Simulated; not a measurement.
# NaCoTe (element-swapped structure): how the settings move a relaxation, part 2 of 3

How sensitive is a relaxation of NaCoTe (element-swapped structure) to its settings? A reference run comes first, then three runs with altered input.

Reference level DFT r2SCAN, plane waves, PAW, scalar-relativistic, no spin polarisation. Earlier steps stand in the parts before.

## 3. A run with other settings

Input file input.yaml:

```yaml
crystal:
  lattice:
    - [2.084551, 3.610545, 0.0]
    - [-2.084551, 3.610545, 0.0]
    - [0.0, 0.0, 9.301023]
  atoms:
    - { symbol: Co, position: [0.3333, 0.3334, 0.75] }
    - { symbol: Co, position: [0.6666, 0.6667, 0.25] }
    - { symbol: Na, position: [0.0, 0.0, 0.0] }
    - { symbol: Na, position: [0.0, 0.0, 0.5] }
    - { symbol: Te, position: [0.3333, 0.3334, 0.25] }
    - { symbol: Te, position: [0.6666, 0.6667, 0.75] }
  symmetry: { tolerance: 0.0003 }
kpoints:
  mp_grid: { grid: [5, 5, 2], shift: [0, 0, 0] }
magnetization:
  spin_polarized: false
scf:
  occupations: { method: gaussian, width: 0.0373 }
  mixing: { algorithm: broyden, beta: 0.1 }
hamiltonian:
  pseudopotentials: { kind: paw }
  xc: r2scan
basis:
  ecutwfc: "200 eV"
output:
  forces: true
  stress: true
  eigenvalues: true
relax:
  max_steps: 40
  cell: {}
```

On the command line:

```bash
$ dft run input.yaml --threads 1 --pin off --max-ram 2560MiB --backend cpu --events-out ev --progress --plain --runs-dir out
```

Output:

```text
Warning: the atoms were moved onto the symmetric positions of the space group found under crystal.symmetry.tolerance 3.0e-4 (fractional; no operation is sought that the atoms, as they stand in a round, miss by more than twice it, and no atom is moved by as much as it), and the run uses the moved positions. Before a round's move an operation carried an atom to 2.78e-4 Å from where it should land, the largest such distance. Atom 0 (counting from 0) moved farthest, by 2.41e-4 Å; the longest move in fractions of the cell, of whichever atom, is 0.24 of the tolerance, in 1 round. To run the atoms as typed, lower crystal.symmetry.tolerance until the operations that they miss are no longer found, or set crystal.symmetry.detect: false (a key that needs symmetry detection or time reversal refuses this as the deck is read). The positions used, in the order of the run's atom list: position: [0.3333333333333333, 0.3333333333333333, 0.75]; position: [0.6666666666666666, 0.6666666666666666, 0.25]; position: [-3.392197547164022e-17, -1.0970770732837698e-17, 0.0]; position: [-3.392197547164022e-17, -1.0970770732837698e-17, 0.5]; position: [0.3333333333333333, 0.3333333333333333, 0.25]; position: [0.6666666666666666, 0.6666666666666666, 0.75]; The lattice was moved too: crystal.lattice misses the space group found at crystal.symmetry.tolerance 3.0e-4 in a digit that the deck types, which is why this is a warning: making the lattice exact moves one of its numbers by a whole unit of that number's last typed decimal, or more. The operation that it misses by the most changes a squared length by the fraction 1.56e-6. The run uses the lattice that is a stretch of the typed one, with no rotation, onto the one that keeps every operation to a double's rounding (on a very oblique basis the stretch itself rounds by more); the deck's lattice vector that moved farthest moved by 1.87e-6 Å. To run the lattice as typed, set crystal.symmetry.tolerance under 1.55e-6, the least fraction by which an operation that the lattice misses changes a squared length (the same key also sets how far an atom may lie from its image, so lowering it can lose operations that the atoms keep only within it), or set crystal.symmetry.detect: false, as for the atoms. crystal.lattice made exact, in Å and degrees: [[2.0845500638358385, 3.6105466214846196, 0.0], [-2.0845500638358385, 3.6105466214846196, 0.0], [0.0, 0.0, 9.301023]]. Pasted over the deck's crystal.lattice, beside positions in fractional coordinates, it runs the same cell (given as lengths and angles, that cell in the form's own orientation, a rigid turn of the misfit's size from the one run here, for which a checkpoint.post_process_only pass over this run's state can be refused: where this run relaxes nothing, give such a pass this deck's own crystal.lattice, as typed; behind a relaxation, as crystal.lattice, the state's own cell, identity.cell in its checkpoint.json), and a matrix so pasted ends this notice, except on a very skew basis of the lattice, where the rounding of the pasted numbers themselves can read as a misfit: the cell is then moved again, and that move is told again. The lattice as run is in this notice's lattice.as_run_ang field (Run.prep()["deck_notices"] in Python, the deck_notice line of an events file, deck_notices of dft run --dry-run=json, or deck_notices in record.json in the deck's checkpoint.write directory).
Warning: basis.ecutwfc = 200 eV is below the records' recommended 500 eV, and the density's cutoff is lower with it unless basis.ecutrho_ratio is high enough to keep the records' density cutoff: compare with a run at a higher cutoff
Warning: RAYON_NUM_THREADS=1 ignored (pool sized by the plan → 1); use --threads N
The last accepted step is kept in <dir> (removed where the run ends without a failure and the disk answers)
Engine: dft, x86_64-unknown-linux-gnu
Pseudopotentials: kind: paw
Pseudopotential: Co, paw, valence charge 17, recommended cutoff 500 eV (meta_gga), Co.paw
Pseudopotential: Na, paw, valence charge 9, recommended cutoff 500 eV (meta_gga), Na.paw
Pseudopotential: Te, paw, valence charge 16, recommended cutoff 500 eV (meta_gga), Te.paw
Functional definition: r2SCAN
  parameter k0 = 0.174
  parameter k1 = 0.065
  parameter a1 = 4.9479
  exchange = r2scan_x(k0 = k0, k1 = k1, a1 = a1)
  correlation = r2scan_c
Crystal: 6 atoms, lattice volume = 140.006 Å³
Basis set: ecut = 200 eV, 897 PW (Γ), exchange–correlation on 80×80×180 points (64 copies of the dense FFT grid, shifted against one another)
Bands: 51, of which v1, the nominal top of the filled ones, is band 42 counted from 1 (41 counted from 0)
Symmetry: 24 space group operations
Space group: P63/mmc (ITA 194), of the structure as read, at distance tolerance 1.6e-3 Å
k-points: 10 of 50
Non-local potential: Co, projectors of the file, l = 0: 3, l = 1: 2, l = 2: 3, l = 3: 1
Non-local potential: Na, projectors of the file, l = 0: 3, l = 1: 2, l = 2: 1
Non-local potential: Te, projectors of the file, l = 0: 2, l = 1: 2, l = 2: 2, l = 3: 2
PAW form: soft (Blöchl's): semilocal exchange-correlation on the pseudo side does not see the compensation charge
PAW frozen core: Co, regenerated for the run's functional (the file was generated under x = pbe(κ = 0.804, μ = 0.2195149727645171), c = pbe(β = 0.06672455060314922))
PAW frozen core: Na, regenerated for the run's functional (the file was generated under x = pbe(κ = 0.804, μ = 0.2195149727645171), c = pbe(β = 0.06672455060314922))
PAW frozen core: Te, regenerated for the run's functional (the file was generated under x = pbe(κ = 0.804, μ = 0.2195149727645171), c = pbe(β = 0.06672455060314922))
PAW one-centre angular grid: Co, 590 points (default); XC on 160 Gauss nodes
PAW one-centre angular grid: Na, 302 points (default); XC on 339 of its mesh's 2595 points in the sphere
PAW one-centre angular grid: Te, 590 points (default); XC on 160 Gauss nodes
Initial density: superposition of atomic densities (neutral atoms: chi_scale 0, normalization atom), corrected by the library's trained network
Initial wavefunctions: pseudopotential atomic-orbital guess
Functional: x = r2scan, c = r2scan; τ floored in thin density (d = 2e-4 eV/Å³)
SCF iter   1: F=—  HF=-27171.883734 eV  |F-HF|=—  |Δ(HF+E_count)|=         —  Δρ=1.72e-1  dr2=1.65e1  dr2_τ=3.53e0  ethr=1.77e-3  ⟨swp⟩=6.5  Hψ=1825  notcnv=0  defer=4
preconditioner: auto → LDOS  [insulator: Δε(μ)=0.046 eV  Ē_g=7.073 eV  σ=0.037 eV  W_gap=0.54  n_scr=36 (ndim 8)  ℏωp=17.8 eV  f_vac=0.090  D(μ)=14.80/eV (n_scr^D=174)  ε∞_Penn≈7.3  β=0.1 kept]
SCF iter   2: F=—  HF=-27169.443864 eV  |F-HF|=—  |Δ(HF+E_count)|=    2.44e0  Δρ=1.17e-1  dr2=6.67e0  dr2_τ=2.13e0  ethr=1.77e-3  ⟨swp⟩=2.0  Hψ=1071  notcnv=0  defer=29  κ⁻¹=1.0e0(r=1)
SCF iter   3: F=—  HF=-27167.178721 eV  |F-HF|=—  |Δ(HF+E_count)|=    2.27e0  Δρ=5.13e-2  dr2=1.03e0  dr2_τ=3.62e-1  ethr=1.77e-3  ⟨swp⟩=2.0  Hψ=942  notcnv=0  defer=29  κ⁻¹=1.6e-1(r=2)
SCF iter   4: F=—  HF=-27166.660793 eV  |F-HF|=—  |Δ(HF+E_count)|=   5.18e-1  Δρ=3.58e-2  dr2=1.26e0  dr2_τ=1.17e-1  ethr=1.22e-3  ⟨swp⟩=2.1  Hψ=733  notcnv=0  defer=33  κ⁻¹=9.0e-4(r=3)
SCF iter   5: F=—  HF=-27166.661381 eV  |F-HF|=—  |Δ(HF+E_count)|=   5.88e-4  Δρ=3.58e-2  dr2=1.25e0  dr2_τ=1.10e-1  ethr=1.22e-3  ⟨swp⟩=1.0  Hψ=477  notcnv=0  defer=33  κ⁻¹=8.0e-6(r=4)
SCF iter   6: F=—  HF=-27166.683605 eV  |F-HF|=—  |Δ(HF+E_count)|=   2.22e-2  Δρ=3.19e-2  dr2=1.02e0  dr2_τ=8.84e-2  ethr=1.22e-3  ⟨swp⟩=1.9  Hψ=514  notcnv=0  defer=33  κ⁻¹=1.7e-5(r=5)
SCF iter   7: F=—  HF=-27166.522663 eV  |F-HF|=—  |Δ(HF+E_count)|=   1.61e-1  Δρ=2.84e-2  dr2=5.80e-1  dr2_τ=6.96e-2  ethr=1.21e-3  ⟨swp⟩=2.0  Hψ=535  notcnv=0  defer=33  κ⁻¹=1.6e-5(r=6)
SCF iter   8: F=—  HF=-27166.204172 eV  |F-HF|=—  |Δ(HF+E_count)|=   3.18e-1  Δρ=1.28e-2  dr2=1.22e-1  dr2_τ=1.74e-2  ethr=6.90e-4  ⟨swp⟩=3.0  Hψ=954  notcnv=0  defer=33  κ⁻¹=1.6e-5(r=7)
SCF iter   9: F=—  HF=-27166.175105 eV  |F-HF|=—  |Δ(HF+E_count)|=   2.91e-2  Δρ=8.20e-3  dr2=4.04e-2  dr2_τ=7.59e-3  ethr=1.45e-4  ⟨swp⟩=2.4  Hψ=849  notcnv=0  defer=36  κ⁻¹=1.5e-5(r=8)
SCF iter  10: F=—  HF=-27166.212101 eV  |F-HF|=—  |Δ(HF+E_count)|=   3.70e-2  Δρ=4.09e-3  dr2=1.34e-2  dr2_τ=1.65e-3  ethr=4.81e-5  ⟨swp⟩=2.0  Hψ=665  notcnv=0  defer=36  κ⁻¹=2.1e-5(r=8)
SCF iter  11: F=—  HF=-27166.223206 eV  |F-HF|=—  |Δ(HF+E_count)|=   1.11e-2  Δρ=1.81e-3  dr2=4.90e-3  dr2_τ=1.72e-4  ethr=1.60e-5  ⟨swp⟩=2.0  Hψ=682  notcnv=0  defer=36  κ⁻¹=8.9e-5(r=8)
SCF iter  12: F=—  HF=-27166.223342 eV  |F-HF|=—  |Δ(HF+E_count)|=   1.36e-4  Δρ=1.20e-3  dr2=2.26e-3  dr2_τ=4.51e-5  ethr=5.84e-6  ⟨swp⟩=2.0  Hψ=529  notcnv=0  defer=36  κ⁻¹=2.1e-4(r=8)
SCF iter  13: F=—  HF=-27166.224853 eV  |F-HF|=—  |Δ(HF+E_count)|=   1.51e-3  Δρ=3.82e-4  dr2=1.16e-4  dr2_τ=1.45e-5  ethr=2.69e-6  ⟨swp⟩=2.0  Hψ=652  notcnv=0  defer=36  κ⁻¹=9.6e-6(r=8)
SCF iter  14: F=—  HF=-27166.224878 eV  |F-HF|=—  |Δ(HF+E_count)|=   2.49e-5  Δρ=3.38e-4  dr2=6.55e-5  dr2_τ=1.63e-5  ethr=1.39e-7  ⟨swp⟩=1.2  Hψ=477  notcnv=0  defer=36  κ⁻¹=1.4e-5(r=8)
SCF iter  15: F=—  HF=-27166.225040 eV  |F-HF|=—  |Δ(HF+E_count)|=   1.61e-4  Δρ=7.47e-5  dr2=3.01e-6  dr2_τ=2.58e-7  ethr=7.80e-8  ⟨swp⟩=2.0  Hψ=784  notcnv=0  defer=36  κ⁻¹=1.2e-6(r=8)
SCF iter  16: F=—  HF=-27166.225043 eV  |F-HF|=—  |Δ(HF+E_count)|=   3.82e-6  Δρ=6.24e-5  dr2=1.79e-6  dr2_τ=1.82e-7  ethr=3.58e-9  ⟨swp⟩=2.0  Hψ=539  notcnv=0  defer=36  κ⁻¹=5.8e-7(r=8)
SCF iter  17: F=—  HF=-27166.225047 eV  |F-HF|=—  |Δ(HF+E_count)|=   3.90e-6  Δρ=2.19e-5  dr2=2.11e-7  dr2_τ=3.62e-8  ethr=2.13e-9  ⟨swp⟩=2.0  Hψ=631  notcnv=0  defer=36  κ⁻¹=4.9e-7(r=8)
SCF iter  18: F=-27166.225048 eV  HF=-27166.225048 eV  |F-HF|=3.76e-8  |Δ(HF+E_count)|=   4.10e-7  Δρ=5.90e-6  dr2=2.75e-8  dr2_τ=1.32e-9  ethr=1.19e-10  ⟨swp⟩=10.0  Hψ=1946  notcnv=0
SCF 1 converged in 18 iterations: F = -27166.225048 eV  dr2 = 2.75e-8
relax step   1: F+E_penalty+E_count = -27166.22504780 eV  Δ(F+E_penalty+E_count) = +0.000e0 eV  max|allowed force component| = 3.624e-17 eV/Å  Δτ_max = 0.0000 Å  P = +4.381 GPa  Ω = 140.006 Å³  (18 SCF iters, dr2 threshold 1.00e-7 eV, accepted)
[... from here on, the SCF cycles and remarks between the steps are left out, and one step in 2 is shown ...]
relax step   2: F+E_penalty+E_count = -27150.34159955 eV  Δ(F+E_penalty+E_count) = +1.588e1 eV  max|allowed force component| = 3.469e-17 eV/Å  Δτ_max = 0.0000 Å  P = -63.931 GPa  Ω = 146.816 Å³  energy of the carried Pulay correction = -1.428e1 eV  (14 SCF iters, dr2 threshold 6.00e-7 eV, rejected (line search))
relax step   4: F+E_penalty+E_count = -27164.89243606 eV  Δ(F+E_penalty+E_count) = +8.216e-1 eV  max|allowed force component| = 4.163e-17 eV/Å  Δτ_max = 0.0000 Å  P = -1.858 GPa  Ω = 140.633 Å³  energy of the carried Pulay correction = -1.343e0 eV  (8 SCF iters, dr2 threshold 6.00e-7 eV, accepted)
relax step   6: F+E_penalty+E_count = -27165.53475011 eV  Δ(F+E_penalty+E_count) = -2.318e-1 eV  max|allowed force component| = 7.401e-17 eV/Å  Δτ_max = 0.0000 Å  P = +4.694 GPa  Ω = 140.444 Å³  stress off target by 6.59e0 GPa  SCF on the basis re-selected at this cell (its energy is not comparable with the rows above)  (19 SCF iters)
relax step   8: F+E_penalty+E_count = -27164.53879902 eV  Δ(F+E_penalty+E_count) = +1.367e-2 eV  max|allowed force component| = 1.927e-17 eV/Å  Δτ_max = 0.0000 Å  P = +0.005 GPa  Ω = 140.911 Å³  energy of the carried Pulay correction = -1.009e0 eV  (8 SCF iters, dr2 threshold 1.81e-8 eV, accepted)
relax step  10: F+E_penalty+E_count = -27164.80506845 eV  Δ(F+E_penalty+E_count) = +7.592e-1 eV  max|allowed force component| = 5.937e-17 eV/Å  Δτ_max = 0.0000 Å  P = +1.245 GPa  Ω = 141.268 Å³  energy of the carried Pulay correction = -7.664e-1 eV  (10 SCF iters, dr2 threshold 6.00e-7 eV, accepted)
relax step  12: F+E_penalty+E_count = -27164.36237465 eV  Δ(F+E_penalty+E_count) = +4.113e-2 eV  max|allowed force component| = 2.474e-17 eV/Å  Δτ_max = 0.0000 Å  P = +0.001 GPa  Ω = 141.472 Å³  energy of the carried Pulay correction = -1.210e0 eV  (6 SCF iters, dr2 threshold 1.56e-7 eV, accepted)
relax step  14: F+E_penalty+E_count = -27164.66187845 eV  Δ(F+E_penalty+E_count) = +1.086e0 eV  max|allowed force component| = 4.318e-17 eV/Å  Δτ_max = 0.0000 Å  P = +0.051 GPa  Ω = 141.983 Å³  energy of the carried Pulay correction = -1.091e0 eV  (9 SCF iters, dr2 threshold 6.00e-7 eV, accepted)
relax step  16: F+E_penalty+E_count = -27165.94293338 eV  Δ(F+E_penalty+E_count) = -1.308e0 eV  max|allowed force component| = 2.005e-17 eV/Å  Δτ_max = 0.0000 Å  P = +1.904 GPa  Ω = 141.994 Å³  stress off target by 2.40e0 GPa  SCF on the basis re-selected at this cell (its energy is not comparable with the rows above)  (16 SCF iters)
relax step  18: F+E_penalty+E_count = -27165.12315373 eV  Δ(F+E_penalty+E_count) = -2.101e-1 eV  max|allowed force component| = 2.159e-17 eV/Å  Δτ_max = 0.0000 Å  P = +0.003 GPa  Ω = 142.380 Å³  energy of the carried Pulay correction = -8.225e-1 eV  (6 SCF iters, dr2 threshold 6.00e-7 eV, accepted)
relax step  20: F+E_penalty+E_count = -27165.84994541 eV  Δ(F+E_penalty+E_count) = +5.225e-1 eV  max|allowed force component| = 3.007e-17 eV/Å  Δτ_max = 0.0000 Å  P = +0.012 GPa  Ω = 142.630 Å³  energy of the carried Pulay correction = -5.242e-1 eV  (7 SCF iters, dr2 threshold 6.00e-7 eV, accepted)
relax step  22: F+E_penalty+E_count = -27166.66405152 eV  Δ(F+E_penalty+E_count) = +2.543e-1 eV  max|allowed force component| = 3.392e-17 eV/Å  Δτ_max = 0.0000 Å  P = +0.017 GPa  Ω = 142.754 Å³  energy of the carried Pulay correction = -2.551e-1 eV  (6 SCF iters, dr2 threshold 6.00e-7 eV, accepted)
relax step  24: F+E_penalty+E_count = -27166.73820307 eV  Δ(F+E_penalty+E_count) = +1.502e-1 eV  max|allowed force component| = 2.776e-17 eV/Å  Δτ_max = 0.0000 Å  P = +0.002 GPa  Ω = 142.827 Å³  energy of the carried Pulay correction = -1.505e-1 eV  (6 SCF iters, dr2 threshold 6.00e-7 eV, accepted)
relax step  26: F+E_penalty+E_count = -27166.46283343 eV  Δ(F+E_penalty+E_count) = +2.745e-1 eV  max|allowed force component| = 2.005e-17 eV/Å  Δτ_max = 0.0000 Å  P = -0.664 GPa  Ω = 142.960 Å³  energy of the carried Pulay correction = -2.748e-1 eV  (6 SCF iters, dr2 threshold 6.00e-7 eV, accepted)
relax step  28: F+E_penalty+E_count = -27166.60582741 eV  Δ(F+E_penalty+E_count) = -3.969e-2 eV  max|allowed force component| = 2.853e-17 eV/Å  Δτ_max = 0.0000 Å  P = -0.020 GPa  Ω = 142.891 Å³  energy of the carried Pulay correction = -1.320e-1 eV  (4 SCF iters, dr2 threshold 3.14e-7 eV, accepted)
relax step  30: F+E_penalty+E_count = -27166.46337105 eV  Δ(F+E_penalty+E_count) = +1.470e-1 eV  max|allowed force component| = 4.395e-17 eV/Å  Δτ_max = 0.0000 Å  P = +1.080 GPa  Ω = 142.889 Å³  stress off target by 1.52e0 GPa  SCF on the basis re-selected at this cell (its energy is not comparable with the rows above)  (12 SCF iters)
relax step  32: F+E_penalty+E_count = -27166.22966649 eV  Δ(F+E_penalty+E_count) = +3.663e-2 eV  max|allowed force component| = 4.703e-17 eV/Å  Δτ_max = 0.0000 Å  P = +0.001 GPa  Ω = 143.002 Å³  energy of the carried Pulay correction = -2.345e-1 eV  (6 SCF iters, dr2 threshold 8.25e-8 eV, accepted)
relax step  34: F+E_penalty+E_count = -27166.04463827 eV  Δ(F+E_penalty+E_count) = +2.717e-1 eV  max|allowed force component| = 2.776e-17 eV/Å  Δτ_max = 0.0000 Å  P = -0.003 GPa  Ω = 143.134 Å³  energy of the carried Pulay correction = -2.726e-1 eV  (8 SCF iters, dr2 threshold 6.00e-7 eV, accepted)
relax step  36: F+E_penalty+E_count = -27166.53916277 eV  Δ(F+E_penalty+E_count) = +1.720e-1 eV  max|allowed force component| = 1.388e-17 eV/Å  Δτ_max = 0.0000 Å  P = +0.252 GPa  Ω = 143.217 Å³  energy of the carried Pulay correction = -1.724e-1 eV  (7 SCF iters, dr2 threshold 6.00e-7 eV, accepted)
relax step  38: F+E_penalty+E_count = -27166.78656750 eV  Δ(F+E_penalty+E_count) = -3.168e-1 eV  max|allowed force component| = 4.240e-17 eV/Å  Δτ_max = 0.0000 Å  P = +0.760 GPa  Ω = 143.250 Å³  stress off target by 9.44e-1 GPa  SCF on the basis re-selected at this cell (its energy is not comparable with the rows above)  (16 SCF iters)
relax step  40: F+E_penalty+E_count = -27166.43709769 eV  Δ(F+E_penalty+E_count) = +7.351e-2 eV  max|allowed force component| = 7.093e-17 eV/Å  Δτ_max = 0.0000 Å  P = -0.032 GPa  Ω = 143.419 Å³  energy of the carried Pulay correction = -3.499e-1 eV  (13 SCF iters, accepted)
relax step  41: F+E_penalty+E_count = -27166.88496699 eV  Δ(F+E_penalty+E_count) = -4.479e-1 eV  max|allowed force component| = 1.388e-17 eV/Å  Δτ_max = 0.0000 Å  P = +0.501 GPa  Ω = 143.419 Å³  stress off target by 8.57e-1 GPa  SCF on the basis re-selected at this cell (its energy is not comparable with the rows above)  (14 SCF iters)
[... 1 line left out ...]
Step failed. What follows is not a result of the run: it is the report of the last solve that finished, which converged after 14 SCF iterations.
Free energy (F): -27166.884967 eV
Harris-Foulkes:  -27166.884967 eV  (|F-HF|=2.18e-11)
Internal energy: -27166.881451 eV  (E = F + TS)
E sigma→0 (E₀):  -27166.883209 eV
Entropy (-TS):   -0.003516 eV (-0.586 meV/atom)
Fermi energy:    7.518537 eV
--- Per-component energies (eV) ---
  E_band       = -1913.690922
  E_kinetic    = 1642.538786
  E_local      = -14002.518907  (includes V_loc(G=0)·N_el)
  E_nonlocal   = 633.231907
  E_hartree    = 6380.509649
  E_xc         = -624.889341
  E_vxc        = -802.316018  (∫ρ·V_xc dr)
  E_paw        = -13082.107212  (= ΣΔE_a)
  E_vpaw       = -2199.317194  (= ΣTr[D̂ρ^β])
  E_aug_tail   = -0.032313  (compensation charges beyond the density's cutoff)
  E_vtau       = 53.703898  (kinetic-family band-sum trace: ∫τ·v_τ [+ j·A + Jᵃ·Aᵃ] dr)
  E_ewald      = -8113.540785
  E_core_change = -0.073236  (= ΣΔE_core)
  E_smearing   = -0.003516  (= −TS)
  E_closure    = -0.000000  (closes the sum)
  Σ components = -27166.884967   (vs F -27166.884967, Δ=0.00e0)
--- Forces (eV/Å), atoms counted from 1 ---
  atom   1  Co     0.00000000     0.00000000     0.00000000
  atom   2  Co     0.00000000     0.00000000     0.00000000
  atom   3  Na    -0.00000000    -0.00000000     0.00000000
  atom   4  Na    -0.00000000    -0.00000000    -0.00000000
  atom   5  Te     0.00000000     0.00000000     0.00000000
  atom   6  Te     0.00000000    -0.00000000     0.00000000
  max |Σ_I F_I| component: 2.78e-17 eV/Å
--- Stress (GPa, compression-positive) ---
        0.856741      -0.000000       0.000000
        0.000000       0.856741       0.000000
        0.000000       0.000000      -0.211803
  P = ⅓ Tr σ = 0.5006 GPa (5.006 kbar)
--- Band table (eV; the first three rows and the last of 10) ---
[... 4 lines left out ...]
End of that report.
this run last wrote the structure of step 41 to <dir>
Error: variable-cell relaxation did not converge after 41 `relax_step` rows, as none of its last 13 fresh-basis SCF(s) at a relaxed cell met both thresholds with a finite energy. The last misses `relax.cell.stress_tol`: largest allowed force component 1.39e-17 eV/Å (`relax.f_tol` 1.00e-2 eV/Å), stress off the target on the free part of the cell 8.57e-1 GPa (`relax.cell.stress_tol` 5.00e-2 GPa), F+E_penalty+E_count -27166.88496699 eV. The closest is row 23, whose structure comes with this error. Larger ratio of force or stress to its threshold at each such SCF whose figures are numbers: 131.889, 90.206, 62.948, 47.998, 37.540, 23.349, 13.568, 20.430, 30.434, 33.248, 20.426, 18.880, 17.135. The dense FFT grid had 20×20×45 points at the cell where the steps before the first such SCF started and at every such SCF. After the last such SCF `relax.max_steps` ran out. If the threshold ratios fall while the rows' cell is stable, continue in a new run from this error's structure with a larger `relax.max_steps`. Ratios that fall only as the cell collapses won't converge, and for ratios that don't fall see `relax.cell`. Where this run's directory can be resumed (`checkpoint.write`), a resume goes on for up to `relax.max_steps` more
  cell:  # Å, volume = 142.7537 Å³
    - [2.108069122323759, 3.651282825731882, 0.0]
    - [-2.108069122323759, 3.651282825731882, 0.0]
    - [0.0, 0.0, 9.273145098206363]
  atoms:
    - { symbol: Co, position: [0.3333333333333333, 0.3333333333333333, 0.75] }
    - { symbol: Co, position: [0.6666666666666666, 0.6666666666666666, 0.25] }
    - { symbol: Na, position: [-3.3921975471640214e-17, -1.0970770732837693e-17, 0.0] }
    - { symbol: Na, position: [-3.3921975471640214e-17, -1.0970770732837693e-17, 0.5] }
    - { symbol: Te, position: [0.3333333333333333, 0.3333333333333333, 0.25] }
    - { symbol: Te, position: [0.6666666666666666, 0.6666666666666666, 0.75] }
```

Run time: 2.3 min. Hardware: 1 thread of Intel Xeon Platinum 8259CL at 2.50GHz (Skylake/Cascade Lake), shared host; peak memory 0.48 GiB.

## 4. Reading the log

The relaxation ended unconverged: on a basis chosen afresh at the relaxed cell, the thresholds were not met. Its message: «variable-cell relaxation did not converge after 41 `relax_step` rows, as none of its last 13 fresh-basis SCF(s) at a relaxed cell met both thresholds with a finite energy. The last misses `relax.cell.stress_tol`: largest allowed force component 1.39e-17 eV/Å (`relax.f_tol` 1.00e-2 eV/Å) ...»

Look at the input: basis.ecutwfc is 200 eV. The residual comes back each time the basis is chosen anew, a sign of basis-set (Pulay) error or of a tolerance that is too tight.

The cure: set basis.ecutwfc to 500.

(Part 2 of 3 ends here.)
